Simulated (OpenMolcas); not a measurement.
# SnH2F (SMILES [F][SnH2]), step by step

Aim: a single-point energy (ROHF/ANO-R0), then the vertical excitations (CASSCF(9,8)/ANO-R2), then the vertical excitations (CASSCF(9,8)/ANO-R2), then energy and gradient (CASSCF(9,8)/ANO-R2) of SnH2F. 

The results are computed with OpenMolcas 26.06.

## Step 1: The system as given

SnH2F: 4 atoms, total charge 0, spin state doublet. As SMILES, `[F][SnH2]`. The shape is that of a PBE0-D4/def2-TZVP optimisation.

Bond lengths: F1–Sn2 1.932 Å, Sn2–H3 1.726 Å, Sn2–H4 1.726 Å. Angles: F1–Sn2–H3 103.3°, F1–Sn2–H4 103.3°, H3–Sn2–H4 113.3°.

## Step 2: The energy at ROHF/ANO-R0 (sfX2C) (run 1)

step1.inp

```
&GATEWAY
  XBAS
  F.ANO-R0
  Sn.ANO-R0
  H.ANO-R0
  End of Basis
  ZMAT
  F1
  Sn2 1 1.9318
  H3 2 1.726384 1 103.33191
  H4 2 1.726338 3 113.26008 1 111.0924
  End of ZMAT
  Finite
  RX2C

&SEWARD

&SCF
  UHF
  Spin=2
  PrOrbitals=1

&RASSCF
  FileOrb=$Project.UnaOrb
  Spin=2
  Nactel=1 0 0
  Inactive=30
  Ras2=1
  OutOrbitals=Canonical
  OrbListing=Nothing
```

Command:

```console
$ export MOLCAS_MEM=1860
$ pymolcas step1.inp > step1.log
```

Output (excerpt; [...] marks lines left out):

```text
--- Start Module: gateway ---
[...]
--- Stop Module: gateway /rc=_RC_ALL_IS_WELL_ ---
[...]
      Basis functions           34
[...]
--- Start Module: scf ---
[...]
       Convergence after  21 Iterations
[...]
::    Total SCF energy                              -6274.1959981010
[...]
      Total spin, S                                     0.5362001012
[...]
--- Stop Module: scf /rc=_RC_ALL_IS_WELL_ ---
--- Start Module: rasscf ---
[...]
      Number of active orbitals                  1
[...]
      Spin quantum number                      0.5
[...]
      Active orbitals                            1
[...]
      Number of CSFs                             1
[...]
      Number of root(s) required                 1
[...]
      Convergence after 14 iterations
[...]
      printout of CI-coefficients larger than  0.05 for root  1
      energy=   -6274.192938
      conf/sym  1     Coeff  Weight
             1  u   1.00000 1.00000
      Natural orbitals and occupation numbers for root  1
      sym 1:   1.000000
      ************************************************************************************************************************
      *                                                    Final results                                                     *
[...]
::    RASSCF root number  1 Total energy:  -6274.19293783
[...]
      Total electronic charge=   61.000000
      Total            charge=   -0.000000
[...]
      Dipole Moment (debye):
      Origin of the operator (angstrom)=    0.0063   -0.0106    1.6770
                   X= -1.1560E+00               Y=  1.9331E+00               Z=  8.6313E-03           Total=  2.2524E+00
      Quadrupole Moment (debye*angstrom):
[...]
--- Stop Module: rasscf /rc=_RC_ALL_IS_WELL_ ---
[...]
```

Run time: 3.3 s. Hardware: 1 thread of Intel Xeon 6975P-C (Granite Rapids), shared host; peak memory 0.38 GiB.

## Step 3: The vertical excitations at CASSCF(9,8)/ANO-R2 (sfX2C, RICD fitting, 4 states averaged) (run 2)

step2.inp

```
&GATEWAY
XBAS
F.ANO-R0
Sn.ANO-R0
H.ANO-R0
End of Basis
ZMAT
F1
Sn2 1 1.9318
H3 2 1.726384 1 103.33191
H4 2 1.726338 3 113.26008 1 111.0924
End of ZMAT
Finite
RX2C
&SEWARD
&RASSCF
FileOrb=$CurrDir/step1.RasOrb
Spin=2
Nactel=9 0 0
Inactive=26
Ras2=8
CIRoot=4 4 1
OrbListing=Nothing
>>> COPY $Project.RunFile RUNFIL1
>>> COPY $Project.RasOrb INPORB
&GATEWAY
XBAS
F.ANO-R2
Sn.ANO-R2
H.ANO-R2
End of Basis
ZMAT
F1
Sn2 1 1.9318
H3 2 1.726384 1 103.33191
H4 2 1.726338 3 113.26008 1 111.0924
End of ZMAT
RICD
Finite
RX2C
&SEWARD
>>> COPY $Project.RunFile RUNFIL2
&EXPBAS
&RASSCF
FileOrb=$Project.ExpOrb
Spin=2
Nactel=9 0 0
Inactive=26
Ras2=8
CIRoot=4 4 1
OrbListing=Nothing
OrbAppear=Compact
```

Command:

```console
$ export MOLCAS_MEM=1860
$ pymolcas step2.inp > step2.log
```

Output:

```text
--- Start Module: gateway ---

                                              &GATEWAY

                       available to each process: 1.9 GB of memory, 1 thread

++    Symmetry information:
      ---------------------

                    Character Table for C1

                             E
                    a        1  x, y, xy, Rz, z, xz, Ry, yz, Rx, I
--

++    Basis set information:
      ----------------------

      Basis set label: F.ANO-R...2S1P.

      Electronic valence basis set:
      ------------------
      Associated Effective Charge   9.000000 au
      Associated Actual Charge      9.000000 au
      Nuclear Model: Finite nucleus - Gaussian distribution
        Gaussian exponent, Xi/bohr**(-2):  5.35469E+08

      Shell  nPrim  nBasis  Cartesian Spherical Contaminant
         s      13       2        X
         p       8       1        X

      Basis set label: SN.ANO-R...5S4P2D.

      Electronic valence basis set:
      ------------------
      Associated Effective Charge  50.000000 au
      Associated Actual Charge     50.000000 au
      Nuclear Model: Finite nucleus - Gaussian distribution
        Gaussian exponent, Xi/bohr**(-2):  1.90677E+08

      Shell  nPrim  nBasis  Cartesian Spherical Contaminant
         s      23       5        X
         p      18       4        X
         d      12       2                 X

      Basis set label: H.ANO-R...1S.

      Electronic valence basis set:
      ------------------
      Associated Effective Charge   1.000000 au
      Associated Actual Charge      1.000000 au
      Nuclear Model: Finite nucleus - Gaussian distribution
        Gaussian exponent, Xi/bohr**(-2):  2.12482E+09

      Shell  nPrim  nBasis  Cartesian Spherical Contaminant
         s       7       1        X
--

++    Molecular structure info:
      -------------------------

                    ************************************************
                    **** Cartesian Coordinates / bohr, angstrom ****
                    ************************************************

     Center  Label                x              y              z                     x              y              z
        1      F1               0.000000       0.000000       0.000000              0.000000       0.000000       0.000000
        2      SN2              0.000000       0.000000       3.650573              0.000000       0.000000       1.931800
        3      H3               3.174473       0.000000       4.402854              1.679859       0.000000       2.329890
        4      H4              -1.502298      -2.796346       4.403028             -0.794982      -1.479763       2.329982

                    ***************************************
                    *    InterNuclear Distances / bohr    *
                    ***************************************

               1 F1            2 SN2           3 H3            4 H4
    1 F1       0.000000
    2 SN2      3.650573        0.000000
    3 H3       5.427928        3.262393        0.000000
    4 H4       5.427993        3.262306        5.449013        0.000000

                    *******************************************
                    *    InterNuclear Distances / angstrom    *
                    *******************************************

               1 F1            2 SN2           3 H3            4 H4
    1 F1       0.000000
    2 SN2      1.931800        0.000000
    3 H3       2.872336        1.726384        0.000000
    4 H4       2.872370        1.726338        2.883494        0.000000
--

            Nuclear Potential Energy            157.42075956 au

--- Stop Module: gateway /rc=_RC_ALL_IS_WELL_ ---

--- Start Module: seward ---

                                              &SEWARD

                       available to each process: 1.9 GB of memory, 1 thread

               SEWARD will generate:
                  Multipole Moment integrals up to order  2
                  Kinetic Energy integrals
                  Nuclear Attraction integrals (finite nuclei - Gaussian type)
                  One-Electron Hamiltonian integrals
                  Velocity integrals
                  Relativistic X2C integrals
                  Orbital angular momentum around (  0.0120  -0.0200   3.1692 )
                  Velocity quadrupole around (  0.0120  -0.0200   3.1692 )
                  Two-Electron Repulsion integrals

                   Integrals are discarded if absolute value <: 1.00E-14
                   Integral cutoff threshold is set to       <: 1.00E-16

            Nuclear Potential Energy            157.42075956 au

      Basis set specifications :
      Symmetry species         a
      Basis functions           34

--- Stop Module: seward /rc=_RC_ALL_IS_WELL_ ---
--- Module seward spent 1 second ---

--- Start Module: rasscf ---

                                              &RASSCF

                       available to each process: 1.9 GB of memory, 1 thread

      Header of the ONEINT file:
      --------------------------

      OrdInt status: non-squared

      Cartesian coordinates in angstrom:
      -----------------------------------------------------
      No.  Label        X            Y            Z
      -----------------------------------------------------
       1   F1         0.00000000   0.00000000   0.00000000
       2   SN2        0.00000000   0.00000000   1.93180000
       3   H3         1.67985899   0.00000000   2.32988982
       4   H4        -0.79498209  -1.47976267   2.32998189
      -----------------------------------------------------
      Nuclear repulsion energy =  157.42075956

++    Wave function specifications:
      -----------------------------

[... 35 lines left out ...]
      weights                                0.250 0.250 0.250 0.250
[... 38 lines left out ...]
      Convergence after 11 iterations
[... 10 lines left out ...]
      printout of CI-coefficients larger than  0.05 for root  1
[... 1 line left out ...]
      conf/sym  11111111     Coeff  Weight
[... 7 lines left out ...]
      energy=   -6274.167834
[... 7 lines left out ...]
      printout of CI-coefficients larger than  0.05 for root  3
[... 1 line left out ...]
      conf/sym  11111111     Coeff  Weight
[... 7 lines left out ...]
      energy=   -6274.119316
[... 7 lines left out ...]
      Natural orbitals and occupation numbers for root  1
[... 5 lines left out ...]
      Natural orbitals and occupation numbers for root  3
[... 6 lines left out ...]
      *                                                    Final results                                                     *
[... 6 lines left out ...]
      RASSCF energy for state  4                  -6274.11931594
[... 12 lines left out ...]
::    RASSCF root number  1 Total energy:  -6274.25632133
[... 1 line left out ...]
::    RASSCF root number  3 Total energy:  -6274.15034845
[... 1 line left out ...]
      Von Neumann Entropy (Root   1) =  0.96706
[... 113 lines left out ...]
      Von Neumann Entropy (Root   2) =  0.84045
[... 111 lines left out ...]
      Von Neumann Entropy (Root   3) =  0.95134
[... 111 lines left out ...]
      Von Neumann Entropy (Root   4) =  1.08790
[... 113 lines left out ...]
      Natural orbitals for root   1 are written to the RASORB.1 file
[... 1 line left out ...]
      Natural orbitals for root   3 are written to the RASORB.3 file
[... 1 line left out ...]
      Spin density orbitals for root   1 are written to the SPDORB.1 file
[... 1 line left out ...]
      Spin density orbitals for root   3 are written to the SPDORB.3 file
[... 185 lines left out ...]
      Nuclear repulsion energy =  157.42075956
[... 67 lines left out ...]
                                         RASSCF iterations: Energy and convergence statistics
[... 18 lines left out ...]
      Note: transformation to natural orbitals
[... 3 lines left out ...]
      energy=   -6274.649204
[... 7 lines left out ...]
      printout of CI-coefficients larger than  0.05 for root  2
[... 1 line left out ...]
      conf/sym  11111111     Coeff  Weight
[... 7 lines left out ...]
      energy=   -6274.404613
[... 7 lines left out ...]
      printout of CI-coefficients larger than  0.05 for root  4
[... 1 line left out ...]
      conf/sym  11111111     Coeff  Weight
[... 9 lines left out ...]
      Natural orbitals and occupation numbers for root  2
[... 5 lines left out ...]
      Natural orbitals and occupation numbers for root  4
[... 6 lines left out ...]
++    Final optimization conditions:
[... 13 lines left out ...]
      Final state energy(ies):
[... 3 lines left out ...]
::    RASSCF root number  2 Total energy:  -6274.46794814
[... 1 line left out ...]
::    RASSCF root number  4 Total energy:  -6274.39467842
[... 29 lines left out ...]
      Dipole Moment (debye):
[... 111 lines left out ...]
      Dipole Moment (debye):
[... 111 lines left out ...]
      Dipole Moment (debye):
[... 37 lines left out ...]
                   F1       SN2      H3       H4
      Nuclear      9.0000  50.0000   1.0000   1.0000
      Electronic  -8.7928 -49.8443  -1.1815  -1.1815

      Total        0.2072   0.1557  -0.1815  -0.1815
--

      Natural Bond Order analysis for root number:  3

++    Natural Bond Order analysis
      ---------------------------
      Based on LoProp computed density
      -------------------------------------------------------------------------------------
      Atom A       Atom B       Bond Order
        SN2          H3             0.806
      -------------------------------------------------------------------------------------
      NBO located      1.612 electrons involved in    1 bonds.
      NBO located      0.913 non-bonded electrons on atom F1
      NBO located      1.000 non-bonded electrons on atom F1
      NBO located      0.995 non-bonded electrons on atom SN2
      NBO located      0.996 non-bonded electrons on atom SN2
      NBO located      0.997 non-bonded electrons on atom SN2
      NBO located      0.998 non-bonded electrons on atom SN2
      NBO located      0.998 non-bonded electrons on atom SN2
      NBO located      0.998 non-bonded electrons on atom SN2
      NBO located      0.999 non-bonded electrons on atom SN2
      NBO located      0.999 non-bonded electrons on atom SN2
      NBO located      1.000 non-bonded electrons on atom SN2
      NBO located      1.000 non-bonded electrons on atom SN2
      NBO located      1.000 non-bonded electrons on atom SN2
      NBO located      1.000 non-bonded electrons on atom SN2
      NBO located      1.000 non-bonded electrons on atom SN2
      NBO located      1.000 non-bonded electrons on atom SN2
      NBO located      1.000 non-bonded electrons on atom SN2
      NBO located      1.000 non-bonded electrons on atom SN2
      NBO located      1.000 non-bonded electrons on atom SN2
      NBO located      1.000 non-bonded electrons on atom SN2
      NBO located      1.000 non-bonded electrons on atom SN2
      NBO located      1.000 non-bonded electrons on atom SN2
      NBO located      1.000 non-bonded electrons on atom SN2
      NBO located      1.000 non-bonded electrons on atom SN2
      The remaining    5.611 electrons are to be considered as diffuse
--

--

      Von Neumann Entropy (Root   4) =  0.70658

      Mulliken population analysis for root number:  4
      -----------------------------------------------

++    Molecular charges:
      ------------------

      Mulliken charges per centre
      ---------------------------

                F1      SN2     H3      H4
      Total    8.9157 49.5393  1.2725  1.2725

      N-E      0.0843  0.4607 -0.2725 -0.2725

      Total electronic charge=   61.000000

      Total            charge=   -0.000000
--

      Expectation values of various properties for root number:  4
      -----------------------------------------------------------

++    Molecular properties:
      ---------------------

      Charge (e):
                      =   -0.0000
      Dipole Moment (debye):
      Origin of the operator (angstrom)=    0.0063   -0.0106    1.6770
                   X=  6.0898E-01               Y= -1.0180E+00               Z= -3.2362E+00           Total=  3.4467E+00
      Quadrupole Moment (debye*angstrom):
      Origin of the operator (angstrom)=    0.0063   -0.0106    1.6770
                  XX= -3.5041E+01              XY=  1.9398E+00              XZ=  2.5327E-01              YY= -3.7126E+01
                  YZ= -4.2354E-01              ZZ= -2.9769E+01
      In traceless form (debye*angstrom)
                  XX= -1.5933E+00              XY=  2.9097E+00              XZ=  3.7990E-01              YY= -4.7212E+00
                  YZ= -6.3531E-01              ZZ=  6.3145E+00
--

      Mulliken spin population analysis for root number:  4
      ---------------------------------------------------

++    Molecular charges:
      ------------------

      Mulliken spin population per centre
      ---------------------------

                F1      SN2     H3      H4
      Total    0.8281  0.0843  0.0438  0.0438

      Total electronic spin=    1.000000
--

      LoProp population analysis for root number:  4
      -----------------------------------------------

++    LoProp analysis:
      ----------------

++    Static properties:
      ------------------

      LoProp Charges per center

                   F1       SN2      H3       H4
      Nuclear      9.0000  50.0000   1.0000   1.0000
      Electronic  -8.9349 -49.7721  -1.1465  -1.1466

      Total        0.0651   0.2279  -0.1465  -0.1466
--

      Natural Bond Order analysis for root number:  4

++    Natural Bond Order analysis
      ---------------------------
      Based on LoProp computed density
      -------------------------------------------------------------------------------------
      Atom A       Atom B       Bond Order
        SN2          H3             0.798
      -------------------------------------------------------------------------------------
      NBO located      1.596 electrons involved in    1 bonds.
      NBO located      1.000 non-bonded electrons on atom F1
      NBO located      1.020 non-bonded electrons on atom SN2
      NBO located      0.995 non-bonded electrons on atom SN2
      NBO located      0.996 non-bonded electrons on atom SN2
      NBO located      0.996 non-bonded electrons on atom SN2
      NBO located      0.998 non-bonded electrons on atom SN2
      NBO located      0.998 non-bonded electrons on atom SN2
      NBO located      0.999 non-bonded electrons on atom SN2
      NBO located      0.999 non-bonded electrons on atom SN2
      NBO located      0.999 non-bonded electrons on atom SN2
      NBO located      0.999 non-bonded electrons on atom SN2
      NBO located      1.000 non-bonded electrons on atom SN2
      NBO located      1.000 non-bonded electrons on atom SN2
      NBO located      1.000 non-bonded electrons on atom SN2
      NBO located      1.000 non-bonded electrons on atom SN2
      NBO located      1.000 non-bonded electrons on atom SN2
      NBO located      1.000 non-bonded electrons on atom SN2
      NBO located      1.000 non-bonded electrons on atom SN2
      NBO located      1.000 non-bonded electrons on atom SN2
      NBO located      1.000 non-bonded electrons on atom SN2
      NBO located      1.000 non-bonded electrons on atom SN2
      NBO located      1.000 non-bonded electrons on atom SN2
      NBO located      1.000 non-bonded electrons on atom SN2
      NBO located      1.000 non-bonded electrons on atom SN2
      The remaining    5.483 electrons are to be considered as diffuse
--

--

      Average orbitals are written to the RASORB file
      Natural orbitals for root   1 are written to the RASORB.1 file
      Natural orbitals for root   2 are written to the RASORB.2 file
      Natural orbitals for root   3 are written to the RASORB.3 file
      Natural orbitals for root   4 are written to the RASORB.4 file
      Spin density orbitals for root   1 are written to the SPDORB.1 file
      Spin density orbitals for root   2 are written to the SPDORB.2 file
      Spin density orbitals for root   3 are written to the SPDORB.3 file
      Spin density orbitals for root   4 are written to the SPDORB.4 file

--- Stop Module: rasscf /rc=_RC_ALL_IS_WELL_ ---
           step2.RasOrb.2 step2.RasOrb.3 step2.RasOrb.4 step2.rasscf.h5 step2.SpdOrb.1 step2.SpdOrb.2 step2.SpdOrb.3 step2.SpdOrb.4 xmldump
--- Module rasscf spent 25 seconds ---

.##################.
.# Happy landing! #.
.##################.

    Timing: Wall=44.68 User=41.41 System=3.23
```

Wall time 45 s (1 thread of Intel Xeon 6975P-C (Granite Rapids), shared host); peak memory 0.38 GiB.

The roots found:

```tsv
excited state	energy (eV)
1	4.932
2	6.656
3	6.926
```

(Part 1 of 2 ends here.)
